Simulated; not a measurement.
# AlH6NO2Si: molecular dynamics

Aim: follow the molecule's vibrations and see whether its bonds hold. The start is relaxed first. Runs: 150 steps of 0.5 fs under a Nosé-Hoover thermostat at 100 K; 150 steps of 0.5 fs at constant energy, with velocities drawn for 300 K.

All numbers below are computed with an electronic-structure code (RKS B3LYP/6-31G).

## (1) The structure to begin with

Bond lengths: Al1–O2 1.780 Å, O2–Si3 1.680 Å, Si3–H4 1.460 Å, Si3–H5 1.460 Å, Si3–H6 1.460 Å, Al1–N7 1.920 Å, N7–H8 1.060 Å, N7–H9 1.060 Å, Al1–O10 1.780 Å, O10–H11 1.010 Å. Angles: Al1–O2–Si3 125.0°, O2–Al1–N7 120.0°, O2–Al1–O10 120.0°, N7–Al1–O10 120.0°, O2–Si3–H4 109.5°, O2–Si3–H5 109.5°, O2–Si3–H6 109.5°, H4–Si3–H5 109.4°, H4–Si3–H6 109.4°, H5–Si3–H6 109.4°, Al1–N7–H8 120.0°, Al1–N7–H9 120.0°, H8–N7–H9 120.0°, Al1–O10–H11 109.5°.

Coordinates:

```xyz
11

Al    0.0000    0.0000    0.0000
O     0.0000    0.0000    1.7800
Si   -1.3147   -0.4067    2.7436
H    -2.2390   -1.2403    1.9804
H    -0.8506   -1.1432    3.9157
H    -1.9987    0.8095    3.1733
N     1.6627    0.0000   -0.9600
H     2.1293   -0.9179   -1.2118
H     2.1141    0.9179   -1.2382
O    -1.5415    0.0000   -0.8900
H    -2.0512   -0.8467   -0.6815
```

## (2) Preparing the start

Input file input.yaml:

```yaml
crystal:
  periodic: [false, false, false]
  atoms:
    - { symbol: Al, position_ang: [0.0, 0.0, 0.0] }
    - { symbol: O, position_ang: [0.0, 0.0, 1.78] }
    - { symbol: Si, position_ang: [-1.3147, -0.4067, 2.7436] }
    - { symbol: H, position_ang: [-2.239, -1.2403, 1.9804] }
    - { symbol: H, position_ang: [-0.8506, -1.1432, 3.9157] }
    - { symbol: H, position_ang: [-1.9987, 0.8095, 3.1733] }
    - { symbol: "N", position_ang: [1.6627, 0.0, -0.96] }
    - { symbol: H, position_ang: [2.1293, -0.9179, -1.2118] }
    - { symbol: H, position_ang: [2.1141, 0.9179, -1.2382] }
    - { symbol: O, position_ang: [-1.5415, 0.0, -0.89] }
    - { symbol: H, position_ang: [-2.0512, -0.8467, -0.6815] }
basis:
  gaussian: { orbitals: "6-31G" }
hamiltonian:
  xc: b3lyp
relax:
  f_tol: 0.02
  max_steps: 40
```

On the command line:

```bash
dft run input.yaml --threads 1 --pin off --max-ram 2048MiB --backend cpu --events-out ev --progress --plain --runs-dir out
```

Standard output, shortened:

```text
Warning: RAYON_NUM_THREADS=1 ignored (pool sized by the plan → 1); use --threads N
[...]
Functional definition: B3LYP
[...]
827 factors; integrals over basis functions are off by at most 1.7e-4 eV
[...]
mean field -20156.75800473 eV, -740.7471939327 hartree, gradient 2.9e-5 eV, S^2 0.000000; 0 other end points of the search recorded, 0 dependent functions left out
[...]
reference -20156.75829809 eV, -740.7472047133 hartree; 28, 28 occupied and 37, 37 virtual orbitals, 827 factors
relax step   1: F+E_penalty+E_count = -20156.75800473 eV  Δ(F+E_penalty+E_count) = +0.000e0 eV  max|allowed force component| = 2.612e0 eV/Å  Δτ_max = 0.0000 Å  (27 SCF iters, accepted)
[...]
relax step   5: F+E_penalty+E_count = -20157.77538122 eV  Δ(F+E_penalty+E_count) = -9.837e-2 eV  max|allowed force component| = 3.023e-1 eV/Å  Δτ_max = 0.2000 Å  (29 SCF iters, accepted)
[...]
relax step   9: F+E_penalty+E_count = -20158.08754376 eV  Δ(F+E_penalty+E_count) = -5.720e-2 eV  max|allowed force component| = 1.773e-1 eV/Å  Δτ_max = 0.2000 Å  (29 SCF iters, accepted)
[...]
relax step  13: F+E_penalty+E_count = -20158.11400826 eV  Δ(F+E_penalty+E_count) = -8.783e-7 eV  max|allowed force component| = 3.917e-2 eV/Å  Δτ_max = 0.0002 Å  (19 SCF iters, accepted)
[...]
relax step  15: F+E_penalty+E_count = -20158.11436411 eV  Δ(F+E_penalty+E_count) = -1.423e-5 eV  max|allowed force component| = 7.107e-2 eV/Å  Δτ_max = 0.0294 Å  (29 SCF iters, accepted)
[...]
relax step  16: F+E_penalty+E_count = -20158.11453275 eV  Δ(F+E_penalty+E_count) = -1.686e-4 eV  max|allowed force component| = 9.839e-3 eV/Å  Δτ_max = 0.0081 Å  (24 SCF iters, accepted)
827 factors; integrals over basis functions are off by at most 1.7e-4 eV
[...]
mean field -20158.11453275 eV, -740.7970454176 hartree, gradient 1.3e-5 eV, S^2 0.000000; 1 other end points of the search recorded, 0 dependent functions left out
[...]
reference -20158.11482955 eV, -740.7970563249 hartree; 28, 28 occupied and 37, 37 virtual orbitals, 827 factors
Total energy: -20158.11482955 eV, -740.7970563249 hartree
Atom 0 at    -0.173106    -0.289582    -0.280634 Å, force     0.006714     0.000745     0.001575 eV/Å
Atom 1 at    -0.701715    -0.293319     1.342709 Å, force    -0.006590    -0.001054     0.005393 eV/Å
Atom 2 at    -1.254540    -0.306017     2.939163 Å, force     0.005170    -0.000913     0.009839 eV/Å
Atom 3 at    -2.566946    -1.037073     3.040190 Å, force     0.000214     0.002980    -0.004443 eV/Å
Atom 4 at    -0.261105    -0.995505     3.835377 Å, force     0.001991    -0.002037    -0.004613 eV/Å
Atom 5 at    -1.452565     1.099459     3.439555 Å, force    -0.003571     0.000734    -0.004535 eV/Å
Atom 6 at     1.521605     0.094658    -0.674433 Å, force     0.006568     0.002227     0.000073 eV/Å
Atom 7 at     1.879978     0.110256    -1.619013 Å, force    -0.004309    -0.001359     0.004039 eV/Å
Atom 8 at     2.230005     0.319537     0.009499 Å, force    -0.007552    -0.001886    -0.005049 eV/Å
Atom 9 at    -1.206348    -0.644753    -1.596789 Å, force     0.001367     0.000084    -0.003629 eV/Å
Atom 10 at    -2.104862    -0.885060    -1.824124 Å, force    -0.000002     0.000480     0.001349 eV/Å
Dipole moment:    -0.039818    -0.002206     0.084955 e Å
```

It took 75 s on 1 thread of Arm Neoverse V1, shared host; peak memory 0.17 GiB.

Step by step:

| step | energy from step 1 (eV) | largest force component (eV/Å) |
| --- | --- | --- |
| 1 | 0.0000 | 2.6118 |
| 2 | -0.5543 | 1.5345 |
| 3 | -0.7179 | 1.8586 |
| 4 | -0.9190 | 0.3827 |
| 5 | -1.0174 | 0.3023 |
| 6 | -1.1132 | 0.5049 |
| 7 | -1.1723 | 0.9049 |
| 8 | -1.2723 | 0.3860 |
| 9 | -1.3295 | 0.1773 |
| 10 | -1.3446 | 0.2445 |
| 11 | -1.3503 | 0.1890 |
| 12 | -1.3560 | 0.0402 |
| 13 | -1.3560 | 0.0392 |
| 14 | -1.3563 | 0.0137 |
| 15 | -1.3564 | 0.0711 |
| 16 | -1.3565 | 0.0098 |

Step 1 is the start.

After: Bond lengths: Al1–O2 1.707 Å, O2–Si3 1.690 Å, Si3–H4 1.506 Å, Si3–H5 1.505 Å, Si3–H6 1.505 Å, Al1–N7 1.782 Å, N7–H8 1.010 Å, N7–H9 1.010 Å, Al1–O10 1.711 Å, O10–H11 0.957 Å. Angles: Al1–O2–Si3 178.9°, O2–Al1–N7 120.3°, O2–Al1–O10 123.0°, N7–Al1–O10 116.7°, O2–Si3–H4 110.6°, O2–Si3–H5 110.5°, O2–Si3–H6 110.5°, H4–Si3–H5 108.2°, H4–Si3–H6 108.4°, H5–Si3–H6 108.5°, Al1–N7–H8 123.2°, Al1–N7–H9 124.4°, H8–N7–H9 112.4°, Al1–O10–H11 143.3°.

## (3) Run 1

150 steps of 0.5 fs under a Nosé-Hoover thermostat at 100 K, from the relaxed start.

Input file input.yaml:

```yaml
crystal:
  periodic: [false, false, false]
  atoms:
    - { symbol: Al, position_ang: [-0.173106, -0.289582, -0.280634] }
    - { symbol: O, position_ang: [-0.701715, -0.293319, 1.342709] }
    - { symbol: Si, position_ang: [-1.25454, -0.306017, 2.939163] }
    - { symbol: H, position_ang: [-2.566946, -1.037073, 3.04019] }
    - { symbol: H, position_ang: [-0.261105, -0.995505, 3.835377] }
    - { symbol: H, position_ang: [-1.452565, 1.099459, 3.439555] }
    - { symbol: "N", position_ang: [1.521605, 0.094658, -0.674433] }
    - { symbol: H, position_ang: [1.879978, 0.110256, -1.619013] }
    - { symbol: H, position_ang: [2.230005, 0.319537, 0.009499] }
    - { symbol: O, position_ang: [-1.206348, -0.644753, -1.596789] }
    - { symbol: H, position_ang: [-2.104862, -0.88506, -1.824124] }
basis:
  gaussian: { orbitals: "6-31G" }
hamiltonian:
  xc: b3lyp
md:
  timestep: 0.5
  n_steps: 150
  ensemble: nvt_nose_hoover
  temperature: 100.0
  initial_velocities: maxwell_boltzmann
  seed: 119642
```

On the command line:

```bash
dft run input.yaml --threads 1 --pin off --max-ram 2048MiB --backend cpu --events-out ev --progress --plain --runs-dir out
```

Standard output, shortened:

```text
Warning: RAYON_NUM_THREADS=1 ignored (pool sized by the plan → 1); use --threads N
[...]
Functional definition: B3LYP
[...]
830 factors; integrals over basis functions are off by at most 1.7e-4 eV
[...]
mean field -20158.11451545 eV, -740.7970447820 hartree, gradient 4.3e-6 eV, S^2 0.000000; 0 other end points of the search recorded, 0 dependent functions left out
[...]
reference -20158.11480745 eV, -740.7970555128 hartree; 28, 28 occupied and 37, 37 virtual orbitals, 830 factors
md step     0: t =     0.00 fs  T =   100.0 K  F+E_penalty+E_count = -20158.11451545 eV  E_kin = 0.116334 eV  conserved = -20157.99818145 eV  (26 SCF iters)
[...]
md step    18: t =     9.00 fs  T =    58.1 K  F+E_penalty+E_count = -20158.06559892 eV  E_kin = 0.067648 eV  conserved = -20157.99807683 eV  (24 SCF iters)
[...]
md step    36: t =    18.00 fs  T =    63.2 K  F+E_penalty+E_count = -20158.07085146 eV  E_kin = 0.073497 eV  conserved = -20157.99805551 eV  (24 SCF iters)
[...]
md step    54: t =    27.00 fs  T =    28.0 K  F+E_penalty+E_count = -20158.02887215 eV  E_kin = 0.032580 eV  conserved = -20157.99790470 eV  (24 SCF iters)
[...]
md step    72: t =    36.00 fs  T =    57.3 K  F+E_penalty+E_count = -20158.06121341 eV  E_kin = 0.066632 eV  conserved = -20157.99791543 eV  (23 SCF iters)
md step    73: t =    36.50 fs  T =    58.3 K  F+E_penalty+E_count = -20158.06233329 eV  E_kin = 0.067851 eV  conserved = -20157.99792687 eV  (24 SCF iters)
md step    74: t =    37.00 fs  T =    60.2 K  F+E_penalty+E_count = -20158.06440417 eV  E_kin = 0.070018 eV  conserved = -20157.99794504 eV  (24 SCF iters)
```

## (4) The log goes on: dynamics from the start

The log, continued, shortened:

```text
md step    75: t =    37.50 fs  T =    62.6 K  F+E_penalty+E_count = -20158.06713012 eV  E_kin = 0.072843 eV  conserved = -20157.99796744 eV  (24 SCF iters)
[...]
md step    94: t =    47.00 fs  T =    45.3 K  F+E_penalty+E_count = -20158.04448623 eV  E_kin = 0.052738 eV  conserved = -20157.99789468 eV  (24 SCF iters)
[...]
md step   113: t =    56.50 fs  T =    50.4 K  F+E_penalty+E_count = -20158.04668805 eV  E_kin = 0.058576 eV  conserved = -20157.99786441 eV  (23 SCF iters)
[...]
md step   132: t =    66.00 fs  T =    38.7 K  F+E_penalty+E_count = -20158.03005366 eV  E_kin = 0.045068 eV  conserved = -20157.99786094 eV  (24 SCF iters)
[...]
md step   149: t =    74.50 fs  T =    61.8 K  F+E_penalty+E_count = -20158.05282439 eV  E_kin = 0.071897 eV  conserved = -20157.99796464 eV  (23 SCF iters)
[...]
Atom 1 at    -0.797421    -0.298506     1.303217 Å, force     0.098490    -0.098665     0.092877 eV/Å
Atom 2 at    -1.193242    -0.295775     2.947135 Å, force    -0.050107     0.334233    -0.242204 eV/Å
Atom 3 at    -2.681636    -0.396010     3.103945 Å, force    -0.077394    -0.111612     0.081771 eV/Å
Atom 4 at    -0.524371    -1.458760     3.631570 Å, force    -0.013117     0.099844     0.104436 eV/Å
Atom 5 at    -0.789680     1.039052     3.549171 Å, force     0.061438    -0.281559     0.058125 eV/Å
Atom 6 at     1.480595     0.154757    -0.590453 Å, force     1.106975     0.332704     0.060622 eV/Å
Atom 7 at     1.968045     0.115050    -1.474836 Å, force    -0.331986    -0.131212    -0.266655 eV/Å
Atom 8 at     2.136007     0.539518     0.087704 Å, force    -0.470022    -0.197472     0.135405 eV/Å
Atom 9 at    -1.170468    -0.673351    -1.623125 Å, force     0.045960    -0.090198    -0.206258 eV/Å
Atom 10 at    -1.990030    -0.868170    -2.063120 Å, force    -0.128267    -0.054783    -0.006197 eV/Å
Dipole moment:     0.040584    -0.028517     0.015411 e Å
```

It took 10 min on 1 thread of Arm Neoverse V1, shared host; peak memory 0.14 GiB.

## (5) Frames and traces

The trajectory, every 11 steps (energies from step 0):

| time (fs) | T (K) | potential energy change (meV/atom) | conserved energy change (meV/atom) |
| --- | --- | --- | --- |
| 0.0 | 100 | 0.0 | 0.00 |
| 5.5 | 50 | 5.4 | 0.02 |
| 11.0 | 57 | 4.6 | 0.02 |
| 16.5 | 51 | 5.2 | 0.02 |
| 22.0 | 60 | 4.4 | 0.01 |
| 27.5 | 32 | 7.4 | 0.02 |
| 33.0 | 67 | 3.7 | 0.01 |
| 38.5 | 68 | 3.8 | 0.02 |
| 44.0 | 50 | 5.8 | 0.02 |
| 49.5 | 70 | 3.8 | 0.02 |
| 55.0 | 64 | 4.6 | 0.02 |
| 60.5 | 59 | 5.4 | 0.02 |
| 66.0 | 39 | 7.7 | 0.03 |
| 71.5 | 83 | 3.2 | 0.01 |
| 75.0 | 56 | 6.2 | 0.02 |

time (fs), T (K) and a bar:
```
      0.0        100 ##############################
      3.5         66 #################
      6.5         46 #########
     10.0         59 ##############
     13.0         52 ###########
     16.5         51 ###########
     19.5         69 ##################
     23.0         49 ##########
     26.0         24 
     29.5         53 ###########
     32.5         69 ##################
     36.0         57 #############
     39.0         70 ##################
     42.5         64 ################
     45.5         42 #######
     49.0         64 ################
     52.0         88 #########################
     55.5         59 ##############
     58.5         50 ##########
     62.0         60 ##############
     65.0         40 ######
     68.5         55 ############
     71.5         83 #######################
     75.0         56 #############
```

## (6) Positions and forces

Extended XYZ, with forces in eV/Å:

```xyz
11
time_fs=9.5 T=59 dE=0.0476
Al   -0.183   -0.275   -0.283    0.170   -0.127   -0.275
O    -0.703   -0.304    1.340   -0.156    0.050    0.157
Si   -1.245   -0.304    2.948   -0.138    0.152   -0.397
H    -2.614   -0.919    3.048    0.015   -0.181    0.015
H    -0.259   -1.104    3.755   -0.087    0.168    0.178
H    -1.453    1.121    3.421    0.286   -0.175    0.094
N     1.530    0.096   -0.655   -0.366   -0.024    0.201
H     1.872    0.173   -1.601    0.167    0.001   -0.009
H     2.234    0.253    0.056   -0.038    0.018   -0.212
O    -1.208   -0.662   -1.625   -0.051    0.043    0.270
H    -2.125   -0.941   -1.742    0.198    0.075   -0.020
11
time_fs=19.0 T=68 dE=0.0381
Al   -0.189   -0.264   -0.292    0.065   -0.232    0.082
O    -0.711   -0.313    1.342   -0.050    0.067   -0.291
Si   -1.240   -0.301    2.946   -0.041   -0.266    0.029
H    -2.621   -0.908    3.062    0.099    0.085   -0.029
H    -0.307   -1.107    3.807    0.015   -0.035    0.004
H    -1.269    1.091    3.489   -0.053    0.188    0.027
N     1.522    0.096   -0.637    0.415    0.146    0.178
H     1.916    0.223   -1.556   -0.147   -0.069   -0.242
H     2.253    0.207    0.061   -0.371   -0.022   -0.001
O    -1.204   -0.674   -1.639   -0.200    0.029    0.323
H    -2.122   -0.978   -1.701    0.268    0.110   -0.080
11
time_fs=28.0 T=36 dE=0.0759
Al   -0.192   -0.260   -0.300   -0.037   -0.258    0.271
O    -0.722   -0.318    1.333   -0.028    0.042   -0.095
Si   -1.234   -0.300    2.945    0.416    0.149    0.289
H    -2.613   -0.868    3.059   -0.186    0.107   -0.006
H    -0.353   -1.121    3.856    0.042   -0.139   -0.199
H    -1.118    1.093    3.538   -0.265   -0.105   -0.217
N     1.521    0.102   -0.624   -0.519   -0.069    0.402
H     1.871    0.212   -1.558    0.457    0.049   -0.072
H     2.181    0.185    0.139    0.165    0.120   -0.422
O    -1.197   -0.680   -1.635   -0.317   -0.015    0.099
H    -2.106   -0.993   -1.740    0.272    0.118   -0.051
11
time_fs=37.5 T=63 dE=0.0474
Al   -0.197   -0.264   -0.301   -0.031   -0.238    0.190
O    -0.735   -0.321    1.319   -0.067    0.035    0.303
Si   -1.220   -0.300    2.949   -0.171   -0.038   -0.450
H    -2.667   -0.729    3.052    0.128   -0.020    0.043
H    -0.372   -1.232    3.774   -0.017    0.064   -0.012
H    -1.131    1.102    3.479    0.073    0.026    0.108
N     1.506    0.109   -0.612    0.933    0.206    0.259
H     1.968    0.193   -1.501   -0.296   -0.069   -0.491
H     2.222    0.247    0.099   -0.492   -0.038    0.146
O    -1.193   -0.683   -1.622   -0.230   -0.009   -0.137
H    -2.076   -0.984   -1.850    0.169    0.081    0.040
11
time_fs=47.0 T=45 dE=0.0700
Al   -0.202   -0.276   -0.296    0.188   -0.118    0.072
O    -0.752   -0.321    1.318    0.057    0.080   -0.040
Si   -1.210   -0.298    2.942   -0.385    0.090   -0.260
H    -2.677   -0.614    3.078    0.037   -0.180    0.023
H    -0.392   -1.312    3.686    0.013    0.082    0.185
H    -1.094    1.099    3.483    0.256   -0.007    0.163
N     1.520    0.123   -0.605   -0.879   -0.131    0.612
H     1.888    0.133   -1.538    0.539    0.132   -0.055
H     2.139    0.332    0.172    0.175    0.006   -0.590
O    -1.192   -0.683   -1.614    0.067    0.058   -0.128
H    -2.034   -0.952   -1.969   -0.067   -0.011    0.018
11
time_fs=56.0 T=54 dE=0.0635
Al   -0.202   -0.291   -0.290    0.137   -0.042   -0.163
O    -0.766   -0.318    1.316    0.020    0.100   -0.250
Si   -1.208   -0.293    2.930    0.195    0.036    0.734
H    -2.660   -0.619    3.117   -0.090    0.065   -0.056
H    -0.415   -1.318    3.707   -0.039   -0.009   -0.064
H    -0.895    1.048    3.578   -0.147   -0.153   -0.195
N     1.504    0.131   -0.595    0.694    0.283    0.232
H     1.973    0.126   -1.485   -0.313   -0.152   -0.513
H     2.200    0.444    0.080   -0.561   -0.164    0.239
O    -1.190   -0.681   -1.612    0.309    0.099    0.073
H    -2.000   -0.914   -2.049   -0.205   -0.062   -0.038
11
time_fs=65.5 T=39 dE=0.0842
Al   -0.198   -0.309   -0.288   -0.016    0.062   -0.245
O    -0.780   -0.309    1.305   -0.074    0.049    0.258
Si   -1.203   -0.291    2.934    0.041   -0.477    0.231
H    -2.676   -0.571    3.119    0.103    0.196   -0.034
H    -0.459   -1.352    3.702   -0.014   -0.134   -0.086
H    -0.769    0.977    3.584   -0.159    0.373    0.022
N     1.503    0.146   -0.592   -0.665   -0.096    0.470
H     1.877    0.065   -1.520    0.545    0.208   -0.034
H     2.097    0.512    0.146    0.165   -0.139   -0.536
O    -1.183   -0.676   -1.614    0.360    0.048    0.044
H    -1.980   -0.881   -2.082   -0.285   -0.090   -0.090
11
time_fs=75.0 T=56 dE=0.0684
Al   -0.195   -0.325   -0.292   -0.242    0.199    0.188
O    -0.797   -0.298    1.303    0.099   -0.099    0.093
Si   -1.193   -0.296    2.947   -0.050    0.334   -0.242
H    -2.682   -0.396    3.104   -0.077   -0.112    0.082
H    -0.524   -1.459    3.632   -0.013    0.100    0.104
H    -0.790    1.039    3.549    0.061   -0.282    0.058
N     1.481    0.155   -0.591    1.107    0.333    0.061
H     1.968    0.115   -1.475   -0.332   -0.131   -0.267
H     2.136    0.539    0.088   -0.470   -0.198    0.135
O    -1.171   -0.673   -1.623    0.046   -0.090   -0.206
H    -1.990   -0.868   -2.063   -0.128   -0.055   -0.006
```

Reading of run 1. Against a set 100 K the second half averages 61 K with a spread of 14 K; 5 meV/atom has gone into potential energy, and a thermostat that acts over some 100 fs has not made it up in 75 fs. The conserved energy strays from its start by at most 0.03 meV/atom, 0.5 % of the mean kinetic energy, which is good for a step of 0.5 fs. The bonds all hold.

## (7) Run 2

150 steps of 0.5 fs at constant energy, with velocities drawn for 300 K, starting from the last frame of an earlier run, with new velocities.

Input file input.yaml:

```yaml
crystal:
  periodic: [false, false, false]
  atoms:
    - { symbol: Al, position_ang: [-0.19486, -0.324823, -0.291738] }
    - { symbol: O, position_ang: [-0.797421, -0.298506, 1.303217] }
    - { symbol: Si, position_ang: [-1.193242, -0.295775, 2.947135] }
    - { symbol: H, position_ang: [-2.681636, -0.39601, 3.103945] }
    - { symbol: H, position_ang: [-0.524371, -1.45876, 3.63157] }
    - { symbol: H, position_ang: [-0.78968, 1.039052, 3.549171] }
    - { symbol: "N", position_ang: [1.480595, 0.154757, -0.590453] }
    - { symbol: H, position_ang: [1.968045, 0.11505, -1.474836] }
    - { symbol: H, position_ang: [2.136007, 0.539518, 0.087704] }
    - { symbol: O, position_ang: [-1.170468, -0.673351, -1.623125] }
    - { symbol: H, position_ang: [-1.99003, -0.86817, -2.06312] }
basis:
  gaussian: { orbitals: "6-31G" }
hamiltonian:
  xc: b3lyp
md:
  timestep: 0.5
  n_steps: 150
  ensemble: nve
  temperature: 300.0
  initial_velocities: maxwell_boltzmann
  seed: 722906
```

On the command line:

```bash
dft run input.yaml --threads 1 --pin off --max-ram 2048MiB --backend cpu --events-out ev --progress --plain --runs-dir out
```

Standard output, shortened:

```text
Warning: RAYON_NUM_THREADS=1 ignored (pool sized by the plan → 1); use --threads N
[...]
Functional definition: B3LYP
[...]
831 factors; integrals over basis functions are off by at most 1.7e-4 eV
[...]
mean field -20158.04608945 eV, -740.7945301731 hartree, gradient 3.5e-5 eV, S^2 0.000000; 0 other end points of the search recorded, 0 dependent functions left out
[...]
reference -20158.04638486 eV, -740.7945410289 hartree; 28, 28 occupied and 37, 37 virtual orbitals, 831 factors
md step     0: t =     0.00 fs  T =   300.0 K  F+E_penalty+E_count = -20158.04608945 eV  E_kin = 0.349002 eV  conserved = -20157.69708746 eV  (26 SCF iters)
[...]
md step    18: t =     9.00 fs  T =   186.2 K  F+E_penalty+E_count = -20157.91344611 eV  E_kin = 0.216584 eV  conserved = -20157.69686247 eV  (25 SCF iters)
[...]
md step    36: t =    18.00 fs  T =   187.2 K  F+E_penalty+E_count = -20157.91466305 eV  E_kin = 0.217809 eV  conserved = -20157.69685392 eV  (25 SCF iters)
[...]
md step    54: t =    27.00 fs  T =   164.8 K  F+E_penalty+E_count = -20157.88838880 eV  E_kin = 0.191695 eV  conserved = -20157.69669356 eV  (25 SCF iters)
[...]
md step    72: t =    36.00 fs  T =   193.2 K  F+E_penalty+E_count = -20157.92141245 eV  E_kin = 0.224721 eV  conserved = -20157.69669107 eV  (25 SCF iters)
md step    73: t =    36.50 fs  T =   202.3 K  F+E_penalty+E_count = -20157.93214157 eV  E_kin = 0.235326 eV  conserved = -20157.69681596 eV  (25 SCF iters)
md step    74: t =    37.00 fs  T =   210.0 K  F+E_penalty+E_count = -20157.94117831 eV  E_kin = 0.244297 eV  conserved = -20157.69688166 eV  (25 SCF iters)
```

[end of part 1 of 2]
